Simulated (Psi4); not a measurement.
**CH4OZn (SMILES [CH3][Zn][OH]) at BHLYP/cc-pVDZ**

Aim: the energy change on altering one bond length of CH4OZn at BHLYP/cc-pVDZ, from 2 runs. 

The results are computed with Psi4 1.11.

4 further runs of the same task are left out: 1 that didn't finish, 3 set aside as unsound or not needed.

## (1) The system as given

CH4OZn: 7 atoms, total charge 0, spin state singlet. As SMILES, `[CH3][Zn][OH]`. Geometry: relaxed at PBE0-D4/def2-TZVP.

Bond lengths: C1–Zn2 1.920 Å, Zn2–O3 1.780 Å, C1–H4 1.092 Å, C1–H5 1.092 Å, C1–H6 1.092 Å, O3–H7 0.958 Å. Angles: C1–Zn2–O3 176.0°, Zn2–C1–H4 110.6°, Zn2–C1–H5 110.6°, Zn2–C1–H6 110.6°, Zn2–O3–H7 117.0°, H4–C1–H5 108.4°, H4–C1–H6 108.3°, H5–C1–H6 108.3°.

## (2) Energy and forces at BHLYP/cc-pVDZ

File run.py:

```python
import psi4

psi4.set_memory('1600 MB')
psi4.set_num_threads(1)
psi4.set_output_file('psi4.out', False)

molecule = psi4.geometry("""
0 1
C     -0.984000     0.656300    -0.330100
Zn     0.573500    -0.400800     0.047300
O      2.028700    -1.399800     0.276400
H     -1.755800     0.047700    -0.805700
H     -0.734800     1.481900    -0.999900
H     -1.397000     1.075000     0.590000
H      2.330400    -1.528500     1.176300
symmetry c1
no_reorient
no_com
""")

psi4.set_options({
    'basis': 'cc-pVDZ',
    'puream': True,
    'e_convergence': 1e-09,
    'd_convergence': 1e-08,
    'scf_type': 'pk',
    'dft_radial_points': 99,
    'dft_spherical_points': 590,
})

e, wfn = psi4.gradient("bhhlyp", return_wfn=True)
print('gradient / Eh bohr^-1')
print(e.np.round(6))
print(f'energy = {wfn.energy():.10f} Eh')
```

Command:

```sh
python run.py
```

psi4.out (excerpt; [...] marks lines left out):

```text
[...]
  Running in c1 symmetry.
[...]
  Nuclear repulsion =  171.561528895289570
[...]
  Multiplicity = 1
[...]
  Nalpha       = 24
  Nbeta        = 24
[...]
    Number of basis functions: 91
[...]
   @RKS iter   1: -1892.78264035836287   -1.37942e+00   4.04986e-02 DIIS/ADIIS
[...]
   @RKS iter  13: -1895.08037828461329   -1.02318e-11   6.24537e-09 DIIS
[...]
    Orbital Energies [Eh]
    ---------------------
    Doubly Occupied:
       1A   -349.571401     2A    -43.032759     3A    -37.854703
       4A    -37.854303     5A    -37.850372     6A    -19.641617
       7A    -10.571965     8A     -5.143447     9A     -3.464938
      10A     -3.463989    11A     -3.459097    12A     -1.060934
      13A     -0.777005    14A     -0.627987    15A     -0.620558
      16A     -0.619299    17A     -0.619229    18A     -0.616460
      19A     -0.491663    20A     -0.451947    21A     -0.450848
      22A     -0.373920    23A     -0.340566    24A     -0.335971
[...]
  @RKS Final Energy: -1895.08037828461329
   => Energetics <=
    Nuclear Repulsion Energy =            171.5615288952895696
    One-Electron Energy =               -2983.1719916471624856
    Two-Electron Energy =                 960.9576476295736711
    DFT Exchange-Correlation Energy =     -44.4275631623138665
    Empirical Dispersion Energy =           0.0000000000000000
    VV10 Nonlocal Energy =                  0.0000000000000000
    Total Energy =                      -1895.0803782846130616
[...]
 Multipole Moments:
 ------------------------------------------------------------------------------------
     Multipole            Electronic (a.u.)      Nuclear  (a.u.)        Total (a.u.)
 ------------------------------------------------------------------------------------
 L = 1.  Multiply by 2.5417464519 to convert [e a0] to [Debye]
 Dipole X            :        -49.4794418           49.0826125           -0.3968292
 Dipole Y            :         34.7303566          -34.4090782            0.3212784
 Dipole Z            :         -2.5752051            3.0430260            0.4678209
 Magnitude           :                                                    0.6924952
[...]
  -Total Gradient:
     Atom            X                  Y                   Z
    ------   -----------------  -----------------  -----------------
       1        0.001191173551    -0.000837889008     0.000072003595
       2       -0.005849623051     0.004104882355    -0.000032452117
       3        0.001905617533    -0.001598387704    -0.002838132266
       4        0.001332684379     0.000455478638     0.000560357798
       5        0.000108670414    -0.001283928065     0.000789343241
       6        0.000773835948    -0.000689917975    -0.001018988739
       7        0.000537850440    -0.000150389363     0.002467241676
[...]
```

On the terminal:

```text
gradient / Eh bohr^-1
[[ 1.191e-03 -8.380e-04  7.200e-05]
 [-5.850e-03  4.105e-03 -3.200e-05]
 [ 1.906e-03 -1.598e-03 -2.838e-03]
 [ 1.333e-03  4.550e-04  5.600e-04]
 [ 1.090e-04 -1.284e-03  7.890e-04]
 [ 7.740e-04 -6.900e-04 -1.019e-03]
 [ 5.380e-04 -1.500e-04  2.467e-03]]
energy = -1895.0803782846 Eh
```

Run time: 3.3 min. Hardware: 1 thread of Intel Xeon 6975P-C (Granite Rapids), shared host; peak memory 1.8 GiB.

## (3) The distorted shape: the energy at BHLYP/cc-pVDZ

File ch4ozn.dat:

```
memory 1.6 GB

molecule {
  0 1
  C     -1.711623     1.155816    -0.444654
  Zn    -0.154123     0.098716    -0.067254
  O      2.028700    -1.399800     0.276400
  H     -2.483423     0.547216    -0.920254
  H     -1.462423     1.981416    -1.114454
  H     -2.124623     1.574516     0.475446
  H      2.330400    -1.528500     1.176300
  units angstrom
  symmetry c1
}

set {
  basis                cc-pVDZ
  puream               true
  e_convergence        1e-09
  d_convergence        1e-08
  scf_type             pk
  dft_radial_points    99
  dft_spherical_points 590
}

result, w = energy('bhhlyp', return_wfn=True)
print_variables()
```

Command:

```sh
psi4 ch4ozn.dat ch4ozn.out -n 1
```

ch4ozn.out (excerpt; [...] marks lines left out):

```text
[...]
  Running in c1 symmetry.
[...]
  Nuclear repulsion =  143.991778154551412
[...]
  Multiplicity = 1
[...]
  Nalpha       = 24
  Nbeta        = 24
[...]
    Number of basis functions: 91
[...]
   @RKS iter   1: -1892.72914649893801   -1.82392e+00   4.02358e-02 ADIIS/DIIS
[...]
   @RKS iter  14: -1894.97292609020769   -4.09273e-12   4.75191e-09 DIIS
[...]
    Orbital Energies [Eh]
    ---------------------
    Doubly Occupied:
       1A   -349.622230     2A    -43.078611     3A    -37.900648
       4A    -37.900586     5A    -37.897370     6A    -19.595339
       7A    -10.605976     8A     -5.189002     9A     -3.510378
      10A     -3.510217    11A     -3.504641    12A     -0.975664
      13A     -0.808271    14A     -0.664666    15A     -0.664662
      16A     -0.661852    17A     -0.661710    18A     -0.654683
      19A     -0.481266    20A     -0.481129    21A     -0.416993
      22A     -0.384398    23A     -0.271256    24A     -0.266775
[...]
  @RKS Final Energy: -1894.97292609020769
   => Energetics <=
    Nuclear Repulsion Energy =            143.9917781545514117
    One-Electron Energy =               -2927.0279723428684520
    Two-Electron Energy =                 932.4381684533510679
    DFT Exchange-Correlation Energy =     -44.3749003552417136
    Empirical Dispersion Energy =           0.0000000000000000
    VV10 Nonlocal Energy =                  0.0000000000000000
    Total Energy =                      -1894.9729260902076931
[...]
 Multipole Moments:
 ------------------------------------------------------------------------------------
     Multipole            Electronic (a.u.)      Nuclear  (a.u.)        Total (a.u.)
 ------------------------------------------------------------------------------------
 L = 1.  Multiply by 2.5417464519 to convert [e a0] to [Debye]
 Dipole X            :          1.4462118           -2.9235179           -1.4773061
 Dipole Y            :         -0.9878219            2.0402751            1.0524532
 Dipole Z            :          0.2886034           -0.1055447            0.1830587
 Magnitude           :                                                    1.8230747
[...]
```

Wall time 52 s (1 thread of Intel Xeon 6975P-C (Granite Rapids), shared host); peak memory 1.8 GiB.

## (4) What came out

Level: BHLYP/cc-pVDZ.

| quantity | value |
| --- | --- |
| first shape: total energy | -1895.08038 Eh |
| first shape: dipole moment | 1.76 D |
| first shape: HOMO energy | -9.14 eV |
| first shape: LUMO energy | 0.26 eV |
| first shape: HOMO–LUMO gap | 9.40 eV |
| first shape: largest force on an atom | 0.367 eV/Å |
| distorted shape: total energy | -1894.97293 Eh |
| distorted shape: dipole moment | 4.63 D |
| distorted shape: HOMO energy | -7.26 eV |
| distorted shape: LUMO energy | -1.24 eV |
| distorted shape: HOMO–LUMO gap | 6.02 eV |
| energy change with the Zn2–O3 bond stretched from 1.780 to 2.670 Å | 2.924 eV |

With the Zn2–O3 bond stretched from 1.780 to 2.670 Å the energy rises by 2.92 eV (282 kJ/mol). The first shape isn't relaxed at this level, so the change isn't measured from a minimum. The largest force (first shape) is 0.37 eV/Å: the shape isn't a stationary point for this species at this level.
